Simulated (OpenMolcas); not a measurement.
**P: a chain of runs**

We compute a series of 9 runs (ROHF/def2-SVP, CASSCF(5,4)/def2-SVP, CASPT2(5,4)/def2-SVP, CASPT2[IPEA 0](5,4)/def2-SVP, SC-NEVPT2(5,4)/def2-SVP, PC-NEVPT2(5,4)/def2-SVP, MC-PDFT[tPBE](5,4)/def2-SVP, MC-PDFT[ftPBE](5,4)/def2-SVP, and more) of P. 

Program for the calculation: OpenMolcas 26.06.

88 further runs of the same task are left out: 88 set aside as unsound or not needed.

### 1 A single-point energy at ROHF/def2-SVP (run 1)

File step1.inp:

```
&GATEWAY
 BasLib=$CurrDir
 Coord
 1
 angstrom
 P        0.000000       0.000000       0.000000
 Basis=def2-SVP
 Group=NoSym

&SEWARD

&SCF
 UHF
 Spin=4
 PrOrbitals=1 2

&RASSCF
 FileOrb=$Project.UnaOrb
 Spin=4
 Nactel=3 0 0
 Inactive=6
 Ras2=3
 OutOrbitals=Canonical
 OrbListing=Few
```

The basis set def2-SVP is read from a file made from the Basis Set Exchange's data (not shown).

Started as:

```sh
export MOLCAS_MEM=1860
pymolcas step1.inp > step1.log
```

The log of the run:

```text
--- Start Module: gateway ---

                                              &GATEWAY

                       available to each process: 1.9 GB of memory, 1 thread

 Basis Set     1 Label: P.DEF2-SVP
 Basis set is read from library:.
 basistype.tbl is not found

++    Symmetry information:
      ---------------------

                    Character Table for C1

                             E
                    a        1  x, y, xy, Rz, z, xz, Ry, yz, Rx, I
--

++    Basis set information:
      ----------------------

      Basis set label: P.DEF2-SVP.........

      Electronic valence basis set:
      ------------------
      Associated Effective Charge  15.000000 au
      Associated Actual Charge     15.000000 au
      Nuclear Model: Point charge

      Shell  nPrim  nBasis  Cartesian Spherical Contaminant
         s      10       4        X
         p       7       3        X
         d       1       1                 X
--

++    Molecular structure info:
      -------------------------

                    ************************************************
                    **** Cartesian Coordinates / bohr, angstrom ****
                    ************************************************

     Center  Label                x              y              z                     x              y              z
        1      P1               0.000000       0.000000       0.000000              0.000000       0.000000       0.000000
--

            Nuclear Potential Energy              0.00000000 au

--- Stop Module: gateway /rc=_RC_ALL_IS_WELL_ ---

--- Start Module: seward ---

                                              &SEWARD

                       available to each process: 1.9 GB of memory, 1 thread

               SEWARD will generate:
                  Multipole Moment integrals up to order  2
                  Kinetic Energy integrals
                  Nuclear Attraction integrals (point charge)
                  One-Electron Hamiltonian integrals
                  Velocity integrals
                  Orbital angular momentum around (  0.0000   0.0000   0.0000 )
                  Velocity quadrupole around (  0.0000   0.0000   0.0000 )
                  Two-Electron Repulsion integrals

                   Integrals are discarded if absolute value <: 1.00E-14
                   Integral cutoff threshold is set to       <: 1.00E-16

            Nuclear Potential Energy              0.00000000 au

      Basis set specifications :
      Symmetry species         a
      Basis functions           18

--- Stop Module: seward /rc=_RC_ALL_IS_WELL_ ---
--- Module seward spent 1 second ---

--- Start Module: scf ---

                                                &SCF

                       available to each process: 1.9 GB of memory, 1 thread

++    Input section:
      --------------

      Header of the integral files:

      Cartesian coordinates in angstrom:
      -----------------------------------------------------
      No.  Label        X            Y            Z
      -----------------------------------------------------
       1   P1         0.00000000   0.00000000   0.00000000
      -----------------------------------------------------
      Nuclear repulsion energy =    0.00000000
--

++    Orbital specifications:
      -----------------------

      Symmetry species               1
                                     a
      Frozen orbitals                0
      Start temperature = 0.500
      End temperature   = 0.010
      Temperature Factor= 0.460
      Deleted orbitals               0
      Total number of orbitals      18
      Number of basis functions     18
--

      Molecular charge                           0.000

++    Optimization specifications:
      ----------------------------

      SCF Algorithm: Conventional USCF
      D(i)-D(i-1) density differences are used
      Number of density matrices in core                 5
      Maximum number of NDDO SCF iterations            400
      Maximum number of HF SCF iterations              400
      Threshold for SCF energy change             1.00E-09
      Threshold for density matrix                1.00E-04
      Threshold for Fock matrix                   1.50E-04
      Threshold for linear dependence             1.00E-09
      Threshold at which DIIS is turned on        1.50E-01
      Maximum depth in the DIIS procedure                5
      Maximum depth in the BFGS Hessian update          30
      Threshold at which QNR/C2DIIS is turned on  7.50E-02
      Threshold for Norm(delta) (QNR/C2DIIS)      1.00E-03
      All orbitals punched on: UHFORB
--

      Input vectors read from INPORB
      Orbital file label: *Guess orbitals

++ Convergence information
                               UHF SCF        iterations: Energy and convergence statistics

[... 17 lines left out ...]
       Convergence after   9 Iterations
[... 3 lines left out ...]
 *                                             SCF/KS-DFT Program, Final results                                             *
 *                                                       Final Results                                                       *
[... 98 lines left out ...]
      Title: Natural orbitals
[... 29 lines left out ...]
      Dipole Moment (debye):
[... 30 lines left out ...]
      Nuclear repulsion energy =    0.00000000
[... 40 lines left out ...]
      highest root included in the CI            1
      max. size of the explicit Hamiltonian      1
--

++    Optimization specifications:
      ----------------------------

      RASSCF algorithm: Conventional
      Maximum number of macro iterations       200
      Maximum number of SX iterations          100
      Threshold for RASSCF energy            1.000E-08
      Threshold for max MO rotation          1.000E-01
      Threshold for max BLB element          1.000E-04
      Level shift parameter                  5.000E-01
      Make Quasi-Newton update
--

      The MO-coefficients are taken from the file:
      step1.UnaOrb
      Title:UHF natural orbitals

      Total molecular charge    0.00

      ************************************************************************************************************************
      *                                            Wave function control section                                             *
      ************************************************************************************************************************

                                         RASSCF iterations: Energy and convergence statistics
                                         ----------------------------------------------------

          iter iter root      energy       change     param      element    value   shift minimum  type update hh:mm:ss
 Nr of preliminary CI iterations:   1
        1   1    4    1  -340.59731915    0.00E+00  -2.96E-03    6  10 1 -5.42E-03*  0.00   0.00    SX    NO    0:00:00
        2   1    4    1  -340.59736540   -4.63E-05* -9.78E-04    6  10 1 -2.11E-03*  0.00   0.00    SX    NO    0:00:00
        3   1    3    1  -340.59736823   -2.83E-06*  2.29E-04    6  10 1 -4.94E-04*  0.00   0.00    SX    NO    0:00:00
        4   1    3    1  -340.59736843   -1.97E-07*  6.55E-05    6  10 1 -1.41E-04*  0.00   0.00    SX    NO    0:00:00
        5   1    3    1  -340.59736844   -1.40E-08*  2.32E-05    6  10 1 -3.66E-05   0.00   1.36    QN   YES    0:00:00
        6   1    2    1  -340.59736845   -1.08E-09   1.60E-07    3  11 1 -2.00E-07   0.00   1.00    QN   YES    0:00:00
      Convergence after  6 iterations
        7   1    2    1  -340.59736845    0.00E+00   1.60E-07    6  10 1  2.59E-08   0.00   1.00    QN   YES    0:00:00

      ************************************************************************************************************************
                                                      Wave function printout:
                       occupation of active orbitals, and spin coupling of open shells (u,d: Spin up or down)
      ************************************************************************************************************************

      Note: transformation to natural orbitals
      has been made, which may change the order of the CSFs.

      printout of CI-coefficients larger than  0.05 for root  1
      energy=    -340.597368
      conf/sym  111     Coeff  Weight
             1  uuu   1.00000 1.00000

      Natural orbitals and occupation numbers for root  1
      sym 1:   1.000000   1.000000   1.000000

      ************************************************************************************************************************
      *                                                    Final results                                                     *
      ************************************************************************************************************************

++    Final optimization conditions:
      ------------------------------

      Average CI energy                            -340.59736845
      RASSCF energy for state  1                   -340.59736845
      Super-CI energy                                -0.00000000
      RASSCF energy change                            0.00000000
      Max change in MO coefficients               2.110E-07
      Max non-diagonal density matrix element     1.603E-07
      Maximum BLB matrix element                  2.589E-08
      (orbital pair   6,  10 in symmetry   1)
      Norm of electronic gradient            7.703E-08
--

      Final state energy(ies):
      ------------------------

::    RASSCF root number  1 Total energy:   -340.59736845

++    Molecular orbitals:
      -------------------

      All orbitals are eigenfunctions of the PT2 Fock matrix

      Molecular orbitals for symmetry species 1: a

      Orbital                 1         2         3         4         5         6         7         8         9
      Energy           -79.9288   -7.5006   -5.3951   -5.3951   -5.3951   -0.6883   -0.1515   -0.1515   -0.1515

     1 P1     1s         0.9946    0.3016   -0.0000    0.0000    0.0000   -0.0767    0.0000   -0.0000   -0.0000
[... 16 lines of this table left out ...]
    18 P1     3d2+       0.0000    0.0000    0.0000    0.0000   -0.0000    0.0000   -0.0000    0.0000    0.0000
--

      Von Neumann Entropy (Root   1) =  1.50000

      Mulliken population analysis for root number:  1
      -----------------------------------------------

++    Molecular charges:
      ------------------

      Mulliken charges per centre and basis function type
      ---------------------------------------------------

                P1
      1s       6.0000
      2px      3.0000
      2pz      3.0000
      2py      3.0000
      3d2+     0.0000
      3d1+     0.0000
      3d0      0.0000
      3d1-     0.0000
      3d2-     0.0000
      Total   15.0000

      N-E     -0.0000

      Total electronic charge=   15.000000

      Total            charge=   -0.000000
--

      Expectation values of various properties for root number:  1
      -----------------------------------------------------------

++    Molecular properties:
      ---------------------

      Charge (e):
                      =   -0.0000
      Dipole Moment (debye):
      Origin of the operator (angstrom)=    0.0000    0.0000    0.0000
                   X=  5.1215E-16               Y=  3.8153E-16               Z=  2.8857E-16           Total=  7.0081E-16
      Quadrupole Moment (debye*angstrom):
      Origin of the operator (angstrom)=    0.0000    0.0000    0.0000
                  XX= -1.3282E+01              XY= -9.1794E-15              XZ= -3.8532E-15              YY= -1.3282E+01
                  YZ= -3.6205E-15              ZZ= -1.3282E+01
      In traceless form (debye*angstrom)
                  XX=  6.6899E-14              XY= -1.3769E-14              XZ= -5.7799E-15              YY= -8.3624E-14
                  YZ= -5.4308E-15              ZZ=  1.6725E-14
--

      Mulliken spin population analysis for root number:  1
      ---------------------------------------------------

++    Molecular charges:
      ------------------

      Mulliken spin population per centre and basis function type
      ---------------------------------------------------

                P1
      1s       0.0000
      2px      1.0000
      2pz      1.0000
      2py      1.0000
      3d2+     0.0000
      3d1+     0.0000
      3d0      0.0000
      3d1-     0.0000
      3d2-     0.0000
      Total    3.0000

      Total electronic spin=    3.000000
--

      Canonical orbitals are written to the RASORB file
      Natural orbitals for root   1 are written to the RASORB.1 file
      Spin density orbitals for root   1 are written to the SPDORB.1 file

--- Stop Module: rasscf /rc=_RC_ALL_IS_WELL_ ---

.##################.
.# Happy landing! #.
.##################.

    Timing: Wall=3.06 User=2.23 System=0.69
```

It took 3.6 s on 1 thread of AMD EPYC 7R43 (Zen 3), shared host; peak memory 0.37 GiB.

### 2 The P atom: a single-point energy at CASSCF(5,4)/def2-SVP (run 2)

File step2.inp:

```
* P CASSCF
>>> EXPORT MOLCAS_PRINT=2

&gateway
  baslib=$CurrDir
  coord
  1
  angstrom
  P        0.000000       0.000000       0.000000
  basis=def2-SVP
  group=NoSym

&seward

&rasscf
  fileorb=$CurrDir/step1.RasOrb
  spin=4
  nactel=5 0 0
  inactive=5
  ras2=4
  orblisting=Few
```

The basis set def2-SVP is read from a file made from the Basis Set Exchange's data (not shown).

Run the same way, it converges to -340.59737 Eh (log not shown).

Run 3 isn't shown in full; the table further down has it.

### 3 The P atom: a single-point energy at CASPT2[IPEA 0](5,4)/def2-SVP (run 4)

File step4.input:

```
* P CASPT2

&GATEWAY
  BasLib = $CurrDir
  Coord
  1
  angstrom
  P        0.000000       0.000000       0.000000
  Basis = def2-SVP
  Group = NoSym

&SEWARD

&RASSCF
  FileOrb = $CurrDir/step2.RasOrb
  Spin = 4
  Nactel = 5 0 0
  Inactive = 5
  Ras2 = 4
  OrbListing = Few

&CASPT2
  IPEA = 0
  Imaginary = 0.1
  Frozen = 5
```

The basis set def2-SVP is read from a file made from the Basis Set Exchange's data (not shown).

Run the same way, it converges to -340.66745 Eh (log not shown).

Runs 5 to 8 aren't shown in full; the table further down has their settings and results.

### 4 The P atom: a single-point energy at MRCI(5,4)/def2-SVP (run 9)

File step9.input:

```
&GATEWAY
  BasLib = $CurrDir
  Coord
  1
  angstrom
  P        0.000000       0.000000       0.000000
  Basis = def2-SVP
  Group = NoSym

&SEWARD

&RASSCF
  FileOrb = $CurrDir/step2.RasOrb
  Spin = 4
  Nactel = 5 0 0
  Inactive = 5
  Ras2 = 4
  OrbListing = Few

&MOTRA
  LumOrb
  Frozen = 5

&GUGA
  Electrons = 5
  Spin = 4
  Inactive = 0
  Active = 4
  CIAll = 1

&MRCI
  SDCI
```

The basis set def2-SVP is read from a file made from the Basis Set Exchange's data (not shown).

Run the same way, it converges to -340.67522 Eh (log not shown).

### 5 The series

```tsv
run	level	active rule	inactive	energy (Eh)	dipole moment (D) of the reference	wall time
1	ROHF/def2-SVP	–	–	-340.597368	0.00	3.6 s
2	CASSCF(5,4)/def2-SVP	full valence	5	-340.597368	0.00	2.8 s
3	CASPT2(5,4)/def2-SVP	full valence	5	-340.658417	0.00	2.7 s
4	CASPT2[IPEA 0](5,4)/def2-SVP	full valence	5	-340.667450	0.00	2.6 s
5	SC-NEVPT2(5,4)/def2-SVP	full valence	5	-340.659321	0.00	2.5 s
6	PC-NEVPT2(5,4)/def2-SVP	full valence	5	-340.659331	0.00	2.6 s
7	MC-PDFT[tPBE](5,4)/def2-SVP	full valence	5	-340.981132	0.00	2.8 s
8	MC-PDFT[ftPBE](5,4)/def2-SVP	full valence	5	-341.053970	0.00	2.7 s
9	MRCI(5,4)/def2-SVP	full valence	5	-340.675219	0.00	2.7 s
```

### 6 What came out

| quantity | value |
| --- | --- |
| P atom, run 9: total energy | -340.67522 Eh |
| P atom, run 9: dipole moment (CASSCF density) | 0.00 D |

Below the ROHF energy at the same shape and in the same basis (def2-SVP): CASSCF(5,4) +0.0 mEh; CASPT2(5,4) -61.0 mEh; CASPT2[IPEA 0](5,4) -70.1 mEh; SC-NEVPT2(5,4) -62.0 mEh; PC-NEVPT2(5,4) -62.0 mEh; MRCI(5,4) -77.9 mEh. Active-space methods hold only the correlation inside their space unless a perturbation or CI step follows. All runs together took 25 s, the longest 3.6 s.
